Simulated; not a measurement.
**F on a two-dimensional sheet of InP of the honeycomb type: a line through a two-coordinate scan**

Aim: follow the energy of F on a two-dimensional sheet of InP of the honeycomb type (2 atoms of substrate and one adsorbate in a 1 × 1 cell) along one coordinate, position of F3 along the second surface vector, from above In1, with the other held at position of F3 along the first surface vector, from above In1 = 0.000.

Program: an electronic-structure code. Level of theory: DFT PBE+D3(BJ), scalar-relativistic, plane waves, PAW. These are calculated values, not measurements.

8 further runs of the same task are left out: 8 set aside as unsound or not needed.

**1. The system as given**

Symmetry: P3m1, No. 156, trigonal system. Conventional cell: a = 4.203 Å, b = 4.203 Å, c = 17.504 Å, α = 90.00°, β = 90.00°, γ = 120.00°. Around In (site symmetry 3m) lie 1 F at 2.20 Å and 3 P at 2.48 Å. Around P (site symmetry 3m) lie 3 In at 2.48 Å. Around F (site symmetry 3m) lie 1 In at 2.20 Å.

Coordinates:

```cif
data_structure
_symmetry_space_group_name_H-M 'P3m1'
_symmetry_Int_Tables_number 156
_cell_length_a 4.2028
_cell_length_b 4.2028
_cell_length_c 17.5042
_cell_angle_alpha 90.000
_cell_angle_beta 90.000
_cell_angle_gamma 120.000
_cell_volume 267.76
loop_
_atom_site_label
_atom_site_type_symbol
_atom_site_symmetry_multiplicity
_atom_site_Wyckoff_symbol
_atom_site_fract_x
_atom_site_fract_y
_atom_site_fract_z
_atom_site_occupancy
In1 In 1 b 0.33333 0.66667 0.25732 1
P1 P 1 c 0.66667 0.33333 0.22852 1
F1 F 1 b 0.33333 0.66667 0.38301 1
```

This is the geometry of the first run shown, built on a cell relaxed beforehand with the same method.

**2. The scan**

Atoms count from 1 in the order of the input.

F is moved over the surface cell at a fixed height above a rigid substrate; the origin of the map has the adsorbate above In1; the height is held at 2.20 Å.

First coordinate, position of F3 along the first surface vector, from above In1: 9 values from 0.000 to 0.889, periodic. Second coordinate, position of F3 along the second surface vector, from above In1: 9 values from 0.000 to 0.889, periodic.

Nothing else is relaxed. Points are written as (first, second).

The two vectors of the plane (Å): (4.203, 0.000, 0.000); (-2.101, 3.640, 0.000).

**3. Grid point (0/9, 0/9) of the map's two axes**

The cell repeats along c, and a dipole correction in the vacuum removes the field between the copies.

Contents of input.yaml:

```yaml
crystal:
  lattice:
    - [4.2027857223, 0.0, 0.0]
    - [-2.1013928612, 3.6397192022, 0.0]
    - [0.0, 0.0, 17.5042337756]
  atoms:
    - { symbol: In, position: [0.3333333333, 0.6666666667, 0.2573225331] }
    - { symbol: P, position: [0.6666666667, 0.3333333333, 0.2285161437] }
    - { symbol: F, position: [0.3333333333, 0.6666666667, 0.3830064121], spin: 1.0 }
basis:
  ecutwfc: 420
kpoints:
  mp_grid: { grid: [9, 9, 1] }
hamiltonian:
  xc: pbe
  pseudopotentials: { kind: paw, paw: { folder: soft_1 } }
  dispersion: d3bj
scf:
  occupations: { method: gaussian, width: 0.05 }
output:
  forces: true
  eigenvalues: true
  populations: true
magnetization:
  spin_polarized: true
efield:
  axis: 3
  dipole_correction: true
  ramp_width: 0.04
```

The run is started by

```bash
$ dft run input.yaml --threads 1 --pin off --max-ram 3072MiB --backend cpu --events-out ev --progress --plain --runs-dir out
```

Output, cut to the lines that bear on the results:

```text
Warning: RAYON_NUM_THREADS=1 ignored (pool sized by the plan → 1); use --threads N
[...]
Pseudopotentials: kind: paw
Pseudopotential: In, paw, valence charge 13, recommended cutoff 420 eV (normal), <dir>
Pseudopotential: P, paw, valence charge 5, recommended cutoff 420 eV (normal), <dir>
Pseudopotential: F, paw, valence charge 7, recommended cutoff 420 eV (normal), <dir>
Functional definition: PBE
[...]
Crystal: 3 atoms, lattice volume = 267.762 Å³
Basis set: ecut = 420 eV, 5165 PW (Γ), exchange–correlation on 60×60×240 points (8 copies of the dense FFT grid, shifted against one another)
Bands: 17, of which v1, the nominal top of the filled ones, is band 13 counted from 1 (12 counted from 0)
Symmetry: 6 space group operations
k-points: 12 of 81 (time reversal used)
[...]
Starting moments: Σ|m| = 1 μB on 1 of 3 sites
[...]
SCF iter   1: F=—  HF=-7162.181996 eV  |F-HF|=—  |Δ(HF+E_count)|=         —  Δρ=4.13e-2 (↑8.71e-3 ↓4.13e-2)  dr2=7.40e0  dr2_m=1.11e0  M=0.070 μB ∫|m|=0.188 μB  β_m=0.30  ethr=3.10e-3  p=0.000 e·Å  D=2.76e-9 V/Å  ΔV_dip=-0.00 eV  dr2_dipole=9.36e-1  V_vac-E_F(+/−)=7.14/7.14 eV  ⟨swp⟩=8.9  [...]
spin=Collinear: LDOS preconditioning applied to the charge; magnetization (m = ρ↑ − ρ↓) channel mixes plain (no charge-response kernel on spin).
[...]
spin-set hold released at iteration 8 (site moments contracting): the magnetisation degrees of freedom join the quasi-Newton model from the next iteration; the mixer history was flushed
[...]
SCF converged after 17 iterations
Magnetization: 1.0000 μB (13.0000 up, 12.0000 down)
Absolute magnetization: 1.0987 μB (∫|ρ↑−ρ↓|, with the PAW one-centre terms)
Spin contamination: 0.0053 ħ² per cell (⟨S²⟩ above its minimum at these occupations)
Per-site moments (μB) at R_I (Å): [(0.002218477354237418, 0.9074999999340924), (0.4018795756029437, 1.022305692250429), (0.21550196837342434, 0.9074999999340924)]
Free energy (F): -7160.531713 eV
[...]
E sigma→0 (E₀):  -7160.531540 eV
Entropy (-TS):   -0.000347 eV (-0.116 meV/atom)
Fermi energy:    -4.689240 eV
Dipole field:    D = -0.285748 V/Å  (p = -0.422834 e·Å, saw-weighted, corrected)
Work function:   Φ+ = 9.9066 eV   Φ− = 4.9048 eV
Levels:          The Fermi level and band energies are counted from a zero that moves with the ramp; work functions are not
[...]
--- Forces (eV/Å), atoms counted from 1 ---
  atom   1  In     0.00000000     0.00000000     2.66694155
  atom   2  P     -0.00000000    -0.00000000    -0.39905527
  atom   3  F     -0.00000000     0.00000000    -2.26790321
[...]
--- Band table (eV; the first three rows and the last of 24) ---
  k-point 0 ↑: bands = ["-24.4610", "-18.4295", "-18.4295", "-18.3599", "-18.1720", "-18.1720", "-15.1465", "-7.5609", "-5.6716", "-5.5814", "-5.5814", "-5.0052", "-5.0052", "-3.3833", "-0.2791", "0.4120", "0.4120"]
[...]
--- Löwdin populations: 3 sites ---
  site symbol       q [e]    m [muB]
     0     In     12.3232    -0.0371
     1      P      5.1498     0.8102
     2      F      7.4193     0.2288
  spilling = 0.004307 (of n_electrons = 25.000000)
```

It took 16 s on 1 thread of AMD EPYC 7R43 (Zen 3), shared host; peak memory 0.52 GiB.

This gives work function 9.91 eV (top face), 4.90 eV (bottom face); gap on the mesh 0.06 eV, too small against the smearing to count; dipole along +c -0.423 e·Å per cell.

**4. A run with other settings**

input.yaml: that of step 3 with these lines changed.

```diff
@@ -12,3 +12,3 @@
 kpoints:
-  mp_grid: { grid: [9, 9, 1] }
+  mp_grid: { grid: [9, 9, 1], kspacing: 0.3 }
 hamiltonian:
@@ -19,2 +19,3 @@
   occupations: { method: gaussian, width: 0.05 }
+  max_iter: 100
 output:
@@ -22,3 +23,2 @@
   eigenvalues: true
-  populations: true
 magnetization:
```

The run is started by

```bash
$ dft run input.yaml --threads 1 --pin off --max-ram 3072MiB --backend cpu --events-out ev --progress --plain --runs-dir out
```

Output:

```text
Error: invalid value for `kpoints.mp_grid.kspacing`: mutually exclusive with `grid` — set one or the other
```

Run time: 0.11 s. Hardware: 1 thread of AMD EPYC 7R43 (Zen 3), shared host; peak memory 0.072 GiB.

**5. What went wrong**

The program refused the input before any cycle. The line that matters: «invalid value for `kpoints.mp_grid.kspacing`: mutually exclusive with `grid` — set one or the other»

The suspect setting: kpoints.mp_grid.kspacing is 0.3. The k-point mesh is ill-defined.

Fix: delete kpoints.mp_grid.kspacing.

**6. The run at (0/9, 2/9) of the map's two axes**

input.yaml: that of step 3 with these lines changed.

```diff
@@ -8,3 +8,3 @@
     - { symbol: P, position: [0.6666666667, 0.3333333333, 0.2285161437] }
-    - { symbol: F, position: [0.3333333333, 0.6666666667, 0.3830064121], spin: 1.0 }
+    - { symbol: F, position: [0.3333333333, 0.8888888889, 0.3830064121], spin: 1.0 }
 basis:
```

The run is started by

```bash
$ dft run input.yaml --threads 1 --pin off --max-ram 3072MiB --backend cpu --events-out ev --progress --plain --runs-dir out
```

Output, cut to the lines that bear on the results:

```text
Warning: RAYON_NUM_THREADS=1 ignored (pool sized by the plan → 1); use --threads N
[...]
[... 5 set-up lines as earlier in the session ...]
[...]
Crystal: 3 atoms, lattice volume = 267.762 Å³
Basis set: ecut = 420 eV, 5165 PW (Γ), exchange–correlation on 60×60×240 points (8 copies of the dense FFT grid, shifted against one another)
Bands: 17, of which v1, the nominal top of the filled ones, is band 13 counted from 1 (12 counted from 0)
Symmetry: 1 space group operations
k-points: 41 of 81 (time reversal used)
[...]
Starting moments: Σ|m| = 1 μB on 1 of 3 sites
[...]
E sigma→0 (E₀):  -7160.245246 eV
Entropy (-TS):   -0.000000 eV (-0.000 meV/atom)
Fermi energy:    -4.620904 eV
Dipole field:    D = -0.264613 V/Å  (p = -0.391559 e·Å, saw-weighted, corrected)
Work function:   Φ+ = 9.6676 eV   Φ− = 5.0358 eV
Levels:          The Fermi level and band energies are counted from a zero that moves with the ramp; work functions are not
[...]
--- Forces (eV/Å), atoms counted from 1 ---
  atom   1  In    -0.32651586     0.43737135     2.46541185
  atom   2  P     -0.06036834     0.00438860    -0.18974955
  atom   3  F      0.38688483    -0.44176653    -2.27567921
[...]
--- Band table (eV; the first three rows and the last of 82) ---
  k-point 0 ↑: bands = ["-24.4398", "-18.5059", "-18.4994", "-18.4819", "-18.2914", "-18.2684", "-15.0536", "-7.3725", "-5.7516", "-5.6175", "-5.3819", "-5.0644", "-4.9582", "-3.4426", "-0.0917", "0.3753", "0.4520"]
[...]
--- Löwdin populations: 3 sites ---
  site symbol       q [e]    m [muB]
     0     In     12.3364    -0.0319
     1      P      5.1651     0.7028
     2      F      7.3941     0.3296
  spilling = 0.004173 (of n_electrons = 25.000000)
```

Wall time 52 s (1 thread of AMD EPYC 7R43 (Zen 3), shared host); peak memory 0.68 GiB.

From the log: gap on the mesh 0.32 eV (a mesh can miss band crossings, so it may be none); dipole along +c -0.392 e·Å per cell.

**7. The run at (0/9, 4/9) of the map's two axes**

input.yaml: that of step 6 with these lines changed.

```diff
@@ -8,3 +8,3 @@
     - { symbol: P, position: [0.6666666667, 0.3333333333, 0.2285161437] }
-    - { symbol: F, position: [0.3333333333, 0.8888888889, 0.3830064121], spin: 1.0 }
+    - { symbol: F, position: [0.3333333333, 1.1111111111, 0.3830064121], spin: 1.0 }
 basis:
```

The run is started by

```bash
$ dft run input.yaml --threads 1 --pin off --max-ram 3072MiB --backend cpu --events-out ev --progress --plain --runs-dir out
```

Output, cut to the lines that bear on the results:

```text
Warning: RAYON_NUM_THREADS=1 ignored (pool sized by the plan → 1); use --threads N
[...]
[... 5 set-up lines as earlier in the session ...]
[...]
Crystal: 3 atoms, lattice volume = 267.762 Å³
Basis set: ecut = 420 eV, 5165 PW (Γ), exchange–correlation on 60×60×240 points (8 copies of the dense FFT grid, shifted against one another)
Bands: 17, of which v1, the nominal top of the filled ones, is band 13 counted from 1 (12 counted from 0)
[... 1 set-up line as earlier in the session ...]
k-points: 41 of 81 (time reversal used)
[...]
Starting moments: Σ|m| = 1 μB on 1 of 3 sites
[...]
Free energy (F): -7159.777117 eV
[...]
E sigma→0 (E₀):  -7159.777117 eV
Fermi energy:    -4.471479 eV
Dipole field:    D = -0.242851 V/Å  (p = -0.359357 e·Å, saw-weighted, corrected)
Work function:   Φ+ = 9.3384 eV   Φ− = 5.0875 eV
Levels:          The Fermi level and band energies are counted from a zero that moves with the ramp; work functions are not
[...]
--- Forces (eV/Å), atoms counted from 1 ---
  atom   1  In    -0.17342299     0.14106761     1.57042955
  atom   2  P     -0.07680334    -0.01700460     0.08959329
  atom   3  F      0.25024314    -0.12406181    -1.66002028
[...]
--- Band table (eV; the first three rows and the last of 82) ---
  k-point 0 ↑: bands = ["-24.4175", "-18.6294", "-18.5520", "-18.5401", "-18.4117", "-18.3981", "-14.9160", "-7.1506", "-5.7286", "-5.5993", "-5.3098", "-4.9357", "-4.8663", "-3.5123", "0.1093", "0.4593", "0.5057"]
[...]
--- Löwdin populations: 3 sites ---
  site symbol       q [e]    m [muB]
     0     In     12.3499    -0.0125
     1      P      5.1821     0.5401
     2      F      7.3677     0.4709
  spilling = 0.004012 (of n_electrons = 25.000000)
```

Run time: 47 s. Hardware: 1 thread of AMD EPYC 7R43 (Zen 3), shared host; peak memory 0.65 GiB.

Read from this run: gap on the mesh 0.37 eV (a mesh can miss band crossings, so it may be none); dipole along +c -0.359 e·Å per cell.

**8. The run at (0/9, 6/9) of the map's two axes**

input.yaml: that of step 7 with these lines changed.

```diff
@@ -8,3 +8,3 @@
     - { symbol: P, position: [0.6666666667, 0.3333333333, 0.2285161437] }
-    - { symbol: F, position: [0.3333333333, 1.1111111111, 0.3830064121], spin: 1.0 }
+    - { symbol: F, position: [0.3333333333, 1.3333333333, 0.3830064121], spin: 1.0 }
 basis:
```

The run is started by

```bash
$ dft run input.yaml --threads 1 --pin off --max-ram 3072MiB --backend cpu --events-out ev --progress --plain --runs-dir out
```

Output, cut to the lines that bear on the results:

```text
Warning: RAYON_NUM_THREADS=1 ignored (pool sized by the plan → 1); use --threads N
[...]
[... 5 set-up lines as earlier in the session ...]
[...]
Crystal: 3 atoms, lattice volume = 267.762 Å³
Basis set: ecut = 420 eV, 5165 PW (Γ), exchange–correlation on 60×60×240 points (8 copies of the dense FFT grid, shifted against one another)
Bands: 17, of which v1, the nominal top of the filled ones, is band 13 counted from 1 (12 counted from 0)
[... 1 set-up line as earlier in the session ...]
k-points: 41 of 81 (time reversal used)
[...]
Starting moments: Σ|m| = 1 μB on 1 of 3 sites
[...]
Free energy (F): -7159.969844 eV
[...]
E sigma→0 (E₀):  -7159.969844 eV
Fermi energy:    -4.555319 eV
Dipole field:    D = -0.251051 V/Å  (p = -0.371491 e·Å, saw-weighted, corrected)
Work function:   Φ+ = 9.4903 eV   Φ− = 5.0958 eV
Levels:          The Fermi level and band energies are counted from a zero that moves with the ramp; work functions are not
[...]
--- Forces (eV/Å), atoms counted from 1 ---
  atom   1  In     0.18334091    -0.48339773     1.96418981
  atom   2  P     -0.04050036    -0.06679700    -0.01738199
  atom   3  F     -0.14284155     0.55019423    -1.94681771
[...]
--- Band table (eV; the first three rows and the last of 82) ---
  k-point 0 ↑: bands = ["-24.4238", "-18.5812", "-18.5394", "-18.5168", "-18.3695", "-18.3460", "-14.9717", "-7.2270", "-5.7626", "-5.6033", "-5.3212", "-5.0018", "-4.9063", "-3.4883", "0.0315", "0.4222", "0.4646"]
[...]
--- Löwdin populations: 3 sites ---
  site symbol       q [e]    m [muB]
     0     In     12.3457    -0.0228
     1      P      5.1754     0.6085
     2      F      7.3772     0.4135
  spilling = 0.004072 (of n_electrons = 25.000000)
```

Wall time 54 s (1 thread of AMD EPYC 7R43 (Zen 3), shared host); peak memory 0.68 GiB.

From the log: gap on the mesh 0.43 eV (a mesh can miss band crossings, so it may be none); dipole along +c -0.371 e·Å per cell.

**9. The run at (0/9, 8/9) of the map's two axes**

input.yaml: that of step 8 with these lines changed.

```diff
@@ -8,3 +8,3 @@
     - { symbol: P, position: [0.6666666667, 0.3333333333, 0.2285161437] }
-    - { symbol: F, position: [0.3333333333, 1.3333333333, 0.3830064121], spin: 1.0 }
+    - { symbol: F, position: [0.3333333333, 1.5555555556, 0.3830064121], spin: 1.0 }
 basis:
```

The run is started by

```bash
$ dft run input.yaml --threads 1 --pin off --max-ram 3072MiB --backend cpu --events-out ev --progress --plain --runs-dir out
```

Output, cut to the lines that bear on the results:

```text
Warning: RAYON_NUM_THREADS=1 ignored (pool sized by the plan → 1); use --threads N
[...]
[... 5 set-up lines as earlier in the session ...]
[...]
Crystal: 3 atoms, lattice volume = 267.762 Å³
Basis set: ecut = 420 eV, 5165 PW (Γ), exchange–correlation on 60×60×240 points (8 copies of the dense FFT grid, shifted against one another)
Bands: 17, of which v1, the nominal top of the filled ones, is band 13 counted from 1 (12 counted from 0)
[... 1 set-up line as earlier in the session ...]
k-points: 41 of 81 (time reversal used)
[...]
Starting moments: Σ|m| = 1 μB on 1 of 3 sites
[...]
E sigma→0 (E₀):  -7160.460349 eV
Entropy (-TS):   -0.000012 eV (-0.004 meV/atom)
Fermi energy:    -4.654916 eV
Dipole field:    D = -0.278558 V/Å  (p = -0.412194 e·Å, saw-weighted, corrected)
Work function:   Φ+ = 9.8155 eV   Φ− = 4.9396 eV
Levels:          The Fermi level and band energies are counted from a zero that moves with the ramp; work functions are not
[...]
--- Forces (eV/Å), atoms counted from 1 ---
  atom   1  In     0.11884205    -0.26657744     2.67162120
  atom   2  P     -0.00200173    -0.02930889    -0.34280326
  atom   3  F     -0.11683961     0.29588436    -2.32882733
[...]
--- Band table (eV; the first three rows and the last of 82) ---
  k-point 0 ↑: bands = ["-24.4602", "-18.4626", "-18.4504", "-18.4084", "-18.2131", "-18.2022", "-15.1244", "-7.5094", "-5.6923", "-5.6355", "-5.4902", "-5.0590", "-4.9911", "-3.4011", "-0.2155", "0.3718", "0.4367"]
[...]
--- Löwdin populations: 3 sites ---
  site symbol       q [e]    m [muB]
     0     In     12.3271    -0.0363
     1      P      5.1547     0.7801
     2      F      7.4114     0.2577
  spilling = 0.004270 (of n_electrons = 25.000000)
```

Wall time 67 s (1 thread of AMD EPYC 7R43 (Zen 3), shared host); peak memory 0.68 GiB.

This gives gap on the mesh 0.19 eV (a mesh can miss band crossings, so it may be none); dipole along +c -0.412 e·Å per cell.

**10. What came out**

```
position of F3 along the second surface vector, from above In1  step  energy (eV)  slope (eV per unit fraction)  band gap on the k-mesh (eV)  dipole moment (e·Å)
                                                         0.000     3         0.00                          0.00                         0.06               −0.423
                                                         0.111     –         0.07                          1.32                         0.19               −0.412
                                                         0.222     6         0.29                          2.42                         0.32               −0.392
                                                         0.333     –         0.56                          2.30                         0.43               −0.371
                                                         0.444     7         0.75                          0.98                         0.37               −0.359
                                                         0.556     –         0.75                         −0.98                         0.37               −0.359
                                                         0.667     8         0.56                         −2.30                         0.43               −0.371
                                                         0.778     –         0.29                         −2.42                         0.32               −0.392
                                                         0.889     9         0.07                         −1.32                         0.19               −0.412
```

Energies count from the lowest point of the line. Rows without a step come from runs not printed here or follow by symmetry. Slopes come from the forces (and the stress, where the cell changes), not from differences of energies.

| run | outcome |
| --- | --- |
| step 4, run with kspacing 0.3 (against step 3) | refused |

The lowest point of the line is at 0.000. The highest point computed, at 0.444, lies 0.75 eV above the lowest. This is one cut through a surface in two coordinates; it holds the lowest point sampled, which need not be a minimum. The host is rigid and the atom is kept to this plane, so wells and barriers of the map are not those of diffusion. 
